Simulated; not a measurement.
# TiZnCu2NiHg3: one geometry, two states

Aim: solve TiZnCu2NiHg3 (an interface of two films) from each of its saved states, at one geometry and mesh, and see which is lowest and how they differ.

Computed, not measured: unnamed code, DFT, PBE, plane waves, PAW.

## (1) The cell

Cell: a = 4.036 Å, b = 3.991 Å, c = 17.355 Å, α = 89.75°, β = 90.14°, γ = 90.89°. Nearest neighbours (Å) of the first eight atoms: Zn1: 2 Ni at 2.28 to 2.51, 2 Cu at 2.31 to 2.38; Zn2: 4 Ni at 2.33 to 2.53, 4 Cu at 2.42 to 2.58; Ni3: 4 Zn at 2.28 to 2.52, 4 Cu at 2.35 to 2.52; Ni4: 2 Zn at 2.40 to 2.53, 3 Cu at 2.46 to 2.69; Cu5: 4 Cu at 2.27 to 2.58, 4 Zn at 2.31 to 2.58; Cu6: 2 Cu at 2.27 to 2.56, 2 Zn at 2.42 to 2.44; Cu7: 2 Cu at 2.27 to 2.45, 2 Ni at 2.44 to 2.48; Cu8: 4 Cu at 2.27 to 2.58, 4 Ni at 2.35 to 2.52.

Coordinates:

```cif
data_structure
_symmetry_space_group_name_H-M 'P 1'
_symmetry_Int_Tables_number 1
_cell_length_a 4.0360
_cell_length_b 3.9914
_cell_length_c 17.3546
_cell_angle_alpha 89.753
_cell_angle_beta 90.138
_cell_angle_gamma 90.891
_cell_volume 279.53
loop_
_atom_site_label
_atom_site_type_symbol
_atom_site_fract_x
_atom_site_fract_y
_atom_site_fract_z
_atom_site_occupancy
Zn1 Zn 0.10794 0.56703 0.04430 1
Zn2 Zn 0.10384 0.56973 0.19963 1
Ni1 Ni 0.12010 0.10130 0.12056 1
Ni2 Ni 0.13877 0.08782 0.28269 1
Cu1 Cu 0.61948 0.59881 0.11231 1
Cu2 Cu 0.60870 0.61644 0.27661 1
Cu3 Cu 0.62392 0.07486 0.03975 1
Cu4 Cu 0.64531 0.07429 0.19906 1
Hg1 Hg 0.32450 0.22308 0.58617 1
Hg2 Hg 0.34218 0.23496 0.90846 1
Hg3 Hg 0.33646 0.71625 0.42806 1
Hg4 Hg 0.32716 0.74419 0.74137 1
Hg5 Hg 0.82936 0.23126 0.42094 1
Hg6 Hg 0.83199 0.23954 0.74680 1
Ti1 Ti 0.81393 0.72754 0.58414 1
Ti2 Ti 0.81280 0.71931 0.90699 1
```

The states: A, Ti15 down, Ti16 down (collinear spin); B, Ti15 up, Ti16 down (collinear spin). Each run reads its own saved solution as saved_state.

## (2) Run from state A

input.yaml reads:

```yaml
crystal:
  lattice:
    - [4.03583, 0.031185, -0.004814]
    - [-0.031185, -3.991269, 0.008607]
    - [-0.020857, -0.037294, 17.354501]
  symmetry: { detect: false, time_reversal: true }
  atoms:
    - { symbol: Zn, position: [0.10794, 0.567029, 0.0443] }
    - { symbol: Zn, position: [0.103844, 0.569731, 0.199629] }
    - { symbol: Ni, position: [0.120099, 0.1013, 0.120557], spin: 2.0 }
    - { symbol: Ni, position: [0.138774, 0.087818, 0.282689], spin: -2.0 }
    - { symbol: Cu, position: [0.619485, 0.598808, 0.112305], spin: 1.0 }
    - { symbol: Cu, position: [0.608698, 0.616436, 0.276612], spin: -1.0 }
    - { symbol: Cu, position: [0.623923, 0.074855, 0.039753], spin: 1.0 }
    - { symbol: Cu, position: [0.64531, 0.074285, 0.199062], spin: -1.0 }
    - { symbol: Hg, position: [0.324496, 0.22308, 0.586168] }
    - { symbol: Hg, position: [0.342176, 0.234963, 0.908457] }
    - { symbol: Hg, position: [0.33646, 0.716251, 0.428065] }
    - { symbol: Hg, position: [0.327164, 0.744194, 0.74137] }
    - { symbol: Hg, position: [0.829356, 0.23126, 0.420938] }
    - { symbol: Hg, position: [0.831988, 0.23954, 0.746802] }
    - { symbol: Ti, position: [0.813933, 0.727545, 0.584138], spin: 1.0 }
    - { symbol: Ti, position: [0.8128, 0.719306, 0.906992], spin: -1.0 }
kpoints:
  mp_grid: { grid: [5, 5, 1], shift: [0.5, 0.5, 0.5] }
magnetization:
  spin_polarized: true
scf:
  occupations: { method: methfessel_paxton, width: 0.1915 }
  lower_state_search: "off"
  max_iter: 200
hamiltonian:
  pseudopotentials: { kind: paw }
  xc: pbe
basis:
  ecutwfc: 420
  fft_grid_basis: typed
output:
  forces: true
  stress: true
  eigenvalues: true
  populations: true
  elf: true
  write_potential: true
  volumetric_format: npy
  dos:
    e_range: [-12, 8]
    de: 0.05
    projected: { site_lists: { Cu: [Cu], Hg: [Hg], Ni: [Ni], Ti: [Ti], Zn: [Zn] } }
    method: { smearing: { sigma: 0.1, scheme: gaussian } }
checkpoint:
  read: saved_state
```

Log (excerpt; [...] marks lines left out):

```text
Warning: checkpoint.read: basis.xc_grid differs: saved 1, current 2 (points along each axis for each point of the dense box; where the key is left out runs that use forces, runs that use the stress, dielectric runs by a finite field, finite-displacement phonons, runs of [...]
Warning: RAYON_NUM_THREADS=2 ignored (pool sized by the plan → 2); use --threads N
[...]
Pseudopotentials: kind: paw
Pseudopotential: Zn, paw, valence charge 12, recommended cutoff 420 eV (normal), Zn.paw
Pseudopotential: Ni, paw, valence charge 18, recommended cutoff 420 eV (normal), Ni.paw
Pseudopotential: Cu, paw, valence charge 19, recommended cutoff 420 eV (normal), Cu.paw
Pseudopotential: Hg, paw, valence charge 20, recommended cutoff 420 eV (normal), Hg.paw
Pseudopotential: Ti, paw, valence charge 12, recommended cutoff 420 eV (normal), Ti.paw
Functional definition: PBE
[...]
Crystal: 16 atoms, lattice volume = 279.529 Å³
Basis set: ecut = 420 eV, 5475 PW (Γ), exchange–correlation on 54×54×240 points (8 copies of the dense FFT grid, shifted against one another)
Bands: 174, of which v1, the nominal top of the filled ones, is band 140 counted from 1 (139 counted from 0)
Symmetry: 1 space group operations
k-points: 13 of 25 (time reversal used)
[...]
Starting moments: Σ|m| = 10 μB on 8 of 16 sites; this step starts from the density that it was given
[...]
SCF iter   1: F=—  HF=-132693.327815 eV  |F-HF|=—  |Δ(HF+E_count)|=         —  Δρ=7.93e-3 (↑7.75e-3 ↓7.93e-3)  dr2=8.49e-1  dr2_m=1.20e-1  M=-2.021 μB ∫|m|=2.368 μB  β_m=0.30  ethr=2.99e-4  ⟨swp⟩=1.8  Hψ=19801  notcnv=0
[...]
WARN: the starting moments were not kept: 1 of 8 ended reversed and 1 kept their direction, counting a site from 0.1 of the cell's largest site moment. The largest reversed, site 14 (counted from 0, in the order of the report's site_moments_mub), started with +1.0 μB and closes at -8.0e-1 [...]
Spin contamination: 0.1849 ħ² per cell (⟨S²⟩ above its minimum at these occupations)
[...]
Free energy (F): -132694.567518 eV
[...]
E sigma→0 (E₀):  -132694.566822 eV
Entropy (-TS):   -0.002782 eV (-0.174 meV/atom)
Fermi energy:    14.720908 eV
Step filling:    the computed levels leave a gap of 0.0054 eV = 0.0 smearing widths at the electron count; against every level under it full and every level over it empty, smearing changes F+E_penalty+E_count by -1.902 meV and its σ→0 estimate by -1.207 meV
[...]
--- Forces (eV/Å), atoms counted from 1 ---
  atom   1  Zn     0.47047144    -0.75089816    -1.74355582
  atom   2  Zn     0.37436539    -0.73997124     0.50638633
  atom   3  Ni     0.59352758     1.29829380     0.21619487
  atom   4  Ni     0.06249729     0.31941744     0.36022809
  atom   5  Cu    -0.53829866     0.80644971     1.08470359
  atom   6  Cu    -0.07754894     0.83644497     1.42975846
  atom   7  Cu     0.27410096    -0.50054693    -0.96779571
  atom   8  Cu    -0.62588168    -1.15742656    -0.10747086
[...]
--- Stress (GPa, compression-positive) ---
        4.816186      -0.762012      -0.100374
       -0.762012       5.054351       1.393147
       -0.100374       1.393147      -0.762306
  P = ⅓ Tr σ = 3.0361 GPa (30.361 kbar)
--- Band table (eV; the first three rows and the last of 26) ---
[...]
--- Löwdin populations: 16 sites ---
  site symbol       q [e]    m [muB]
     0     Zn     11.2086     0.0063
     1     Zn     11.1597     0.0011
     2     Ni     18.1088     0.0220
     3     Ni     18.0458     0.0627
     4     Cu     18.9341    -0.0006
     5     Cu     18.9510     0.0067
     6     Cu     18.9183     0.0084
     7     Cu     18.8709     0.0014
     8     Hg     19.3884     0.0079
     9     Hg     19.3402     0.0097
    10     Hg     19.4978     0.0051
    11     Hg     19.5263     0.0140
    12     Hg     19.4970     0.0057
    13     Hg     19.5232     0.0120
    14     Ti     12.0967    -1.0652
    15     Ti     12.1264    -1.0482
  spilling = 0.017168 (of n_electrons = 280.000000)
```

Wall time 4.4 min (2 threads of an x86-64 CPU, shared host); peak memory 1.5 GiB.

## (3) What state A looks like

Counts of states in windows (eV from the Fermi level; Gaussian smearing of 0.1 eV), total and projected:

```
from    to  total     up   down   Cu d   Hg d  Ni d  Ti d   Zn d
-8.0  -7.0  49.15  24.45  24.65   0.45  28.97  0.18  0.31  16.11
-7.0  -6.0  27.80  14.01  13.80   0.18  22.64  0.07  0.08   2.77
-6.0  -5.0   4.71   2.34   2.37   0.49   1.32  0.12  0.09   0.17
-5.0  -4.0   8.54   4.25   4.28   4.07   0.44  0.43  0.17   0.19
-4.0  -3.0  17.57   8.77   8.78  13.18   0.26  1.26  0.20   0.26
-3.0  -2.0  20.15  10.04  10.12  15.15   0.26  1.47  0.38   0.16
-2.0  -1.0  17.73   8.88   8.86   4.52   0.20  8.56  0.96   0.12
-1.0   0.0  14.42   6.28   8.13   1.10   0.16  6.00  3.78   0.05
 0.0   1.0  12.20   5.92   6.28   0.36   0.17  0.90  7.22   0.02
 1.0   2.0   9.30   5.15   4.13   0.14   0.10  0.32  4.44   0.01
 2.0   3.0   5.85   3.32   2.53   0.08   0.05  0.17  1.15   0.01
 3.0   4.0   5.20   2.72   2.48   0.05   0.04  0.10  0.55   0.01
 4.0   5.0   6.42   3.19   3.23   0.05   0.02  0.09  0.27   0.01
```

By element, from the tables in the log (a charge is positive for electrons lost):

```
element  atoms  Löwdin charge (e)  sphere moment, size (μB)
     Zn      2     +0.79 to +0.84              0.00 to 0.01
     Ni      2     -0.11 to -0.05              0.02 to 0.06
     Cu      4     +0.05 to +0.13                      0.00
     Hg      6     +0.47 to +0.66              0.00 to 0.03
     Ti      2     -0.12 to -0.10              0.77 to 0.80
```

The Löwdin projection spills 1.7 % of the electrons and depends on the orbitals chosen; where it disagrees with Bader's partition, neither is an observable.

The main site moments: Ti15 down, Ti16 down.

## (4) State B: the run

Edit input.yaml of step 2 so:

```diff
@@ -5,6 +5,5 @@
     - [-0.020857, -0.037294, 17.354501]
-  symmetry: { detect: false, time_reversal: true }
   atoms:
-    - { symbol: Zn, position: [0.10794, 0.567029, 0.0443] }
-    - { symbol: Zn, position: [0.103844, 0.569731, 0.199629] }
+    - { symbol: Zn, position: [0.10794, 0.567029, 0.0443], spin: 0.0 }
+    - { symbol: Zn, position: [0.103844, 0.569731, 0.199629], spin: 0.0 }
     - { symbol: Ni, position: [0.120099, 0.1013, 0.120557], spin: 2.0 }
@@ -15,8 +14,8 @@
     - { symbol: Cu, position: [0.64531, 0.074285, 0.199062], spin: -1.0 }
-    - { symbol: Hg, position: [0.324496, 0.22308, 0.586168] }
-    - { symbol: Hg, position: [0.342176, 0.234963, 0.908457] }
-    - { symbol: Hg, position: [0.33646, 0.716251, 0.428065] }
-    - { symbol: Hg, position: [0.327164, 0.744194, 0.74137] }
-    - { symbol: Hg, position: [0.829356, 0.23126, 0.420938] }
-    - { symbol: Hg, position: [0.831988, 0.23954, 0.746802] }
+    - { symbol: Hg, position: [0.324496, 0.22308, 0.586168], spin: 0.0 }
+    - { symbol: Hg, position: [0.342176, 0.234963, 0.908457], spin: 0.0 }
+    - { symbol: Hg, position: [0.33646, 0.716251, 0.428065], spin: 0.0 }
+    - { symbol: Hg, position: [0.327164, 0.744194, 0.74137], spin: 0.0 }
+    - { symbol: Hg, position: [0.829356, 0.23126, 0.420938], spin: 0.0 }
+    - { symbol: Hg, position: [0.831988, 0.23954, 0.746802], spin: 0.0 }
     - { symbol: Ti, position: [0.813933, 0.727545, 0.584138], spin: 1.0 }
```

Log (excerpt; [...] marks lines left out):

```text
Warning: checkpoint.read: basis.xc_grid differs: saved 1, current 2 (points along each axis for each point of the dense box; where the key is left out runs that use forces, runs that use the stress, dielectric runs by a finite field, finite-displacement phonons, runs of [...]
Warning: RAYON_NUM_THREADS=2 ignored (pool sized by the plan → 2); use --threads N
[...]
[... 7 set-up lines as earlier in the session ...]
[...]
Crystal: 16 atoms, lattice volume = 279.529 Å³
[...]
  atom   5  Cu    -0.53171285     0.80285007     1.07599242
  atom   6  Cu    -0.07947928     0.83939162     1.41492236
  atom   7  Cu     0.26935324    -0.49662857    -0.93873005
  atom   8  Cu    -0.63347350    -1.15645091    -0.10137210
[...]
--- Stress (GPa, compression-positive) ---
        4.930954      -0.785467      -0.134973
       -0.785467       5.135499       1.396656
       -0.134971       1.396656      -0.453503
  P = ⅓ Tr σ = 3.2043 GPa (32.043 kbar)
--- Band table (eV; the first three rows and the last of 26) ---
[...]
--- Löwdin populations: 16 sites ---
  site symbol       q [e]    m [muB]
     0     Zn     11.2088     0.0042
     1     Zn     11.1585     0.0012
     2     Ni     18.1086    -0.0870
     3     Ni     18.0475    -0.1183
     4     Cu     18.9323    -0.0116
     5     Cu     18.9522    -0.0165
     6     Cu     18.9190    -0.0024
     7     Cu     18.8691    -0.0019
     8     Hg     19.3926    -0.0099
     9     Hg     19.3444     0.0029
    10     Hg     19.5000    -0.0082
    11     Hg     19.5293    -0.0042
    12     Hg     19.5003    -0.0066
    13     Hg     19.5257    -0.0041
    14     Ti     12.1001     1.3409
    15     Ti     12.1302    -1.3615
  spilling = 0.017077 (of n_electrons = 280.000000)
```

Run time: 2.6 min. Hardware: 2 threads of an x86-64 CPU, shared host; peak memory 1.5 GiB.

## (5) State B: levels and charges

States per cell by energy window, from dos.tsv and pdos.tsv (Gaussian smearing of 0.1 eV; eV from the Fermi level):

```
from    to  total     up   down   Cu d   Hg d  Ni d  Ti d   Zn d
-8.0  -7.0  49.60  24.75  24.80   0.45  29.17  0.18  0.31  16.33
-7.0  -6.0  27.43  13.74  13.67   0.18  22.47  0.06  0.08   2.54
-6.0  -5.0   4.71   2.36   2.35   0.50   1.31  0.12  0.09   0.17
-5.0  -4.0   8.53   4.25   4.29   4.08   0.44  0.43  0.17   0.19
-4.0  -3.0  17.52   8.72   8.83  13.16   0.26  1.27  0.20   0.26
-3.0  -2.0  20.17  10.12  10.05  15.13   0.26  1.50  0.38   0.16
-2.0  -1.0  17.88   8.61   9.29   4.56   0.20  8.65  0.97   0.12
-1.0   0.0  14.33   7.38   6.93   1.10   0.16  5.87  3.82   0.04
 0.0   1.0  11.67   6.09   5.59   0.35   0.16  0.91  6.60   0.02
 1.0   2.0   9.38   4.62   4.77   0.14   0.10  0.31  4.74   0.01
 2.0   3.0   6.13   2.98   3.15   0.08   0.05  0.17  1.32   0.01
 3.0   4.0   5.28   2.72   2.56   0.05   0.04  0.10  0.61   0.01
 4.0   5.0   6.37   3.17   3.19   0.04   0.02  0.09  0.29   0.01
```

By element, from the tables in the log (a charge is positive for electrons lost):

```
element  atoms  Löwdin charge (e)  sphere moment, size (μB)
     Zn      2     +0.79 to +0.84              0.00 to 0.01
     Ni      2     -0.11 to -0.05              0.09 to 0.11
     Cu      4     +0.05 to +0.13              0.00 to 0.01
     Hg      6     +0.47 to +0.66              0.00 to 0.03
     Ti      2     -0.13 to -0.10              0.98 to 1.01
```

The Löwdin projection spills 1.7 % of the electrons and depends on the orbitals chosen; where it disagrees with Bader's partition, neither is an observable.

The main site moments: Ti15 up, Ti16 down.

## (6) The states side by side

```
state  free energy (meV/atom)  largest site moment (μB)  size of the net moment (μB/cell)  gap (eV)  pressure (GPa)  largest force (eV/Å)  SCF cycles
    A                     3.4                      0.80                              1.96     metal             3.0                  1.96          40
    B                     0.0                      1.01                              0.29     metal             3.2                  1.92          22
```

**Reading.** State B lies lowest, 3.4 meV per atom under state A. Every run converged, so convergence alone does not show that a state is the lowest.

Keep in mind: the k mesh is coarse if the cell is a metal; wide smearing.
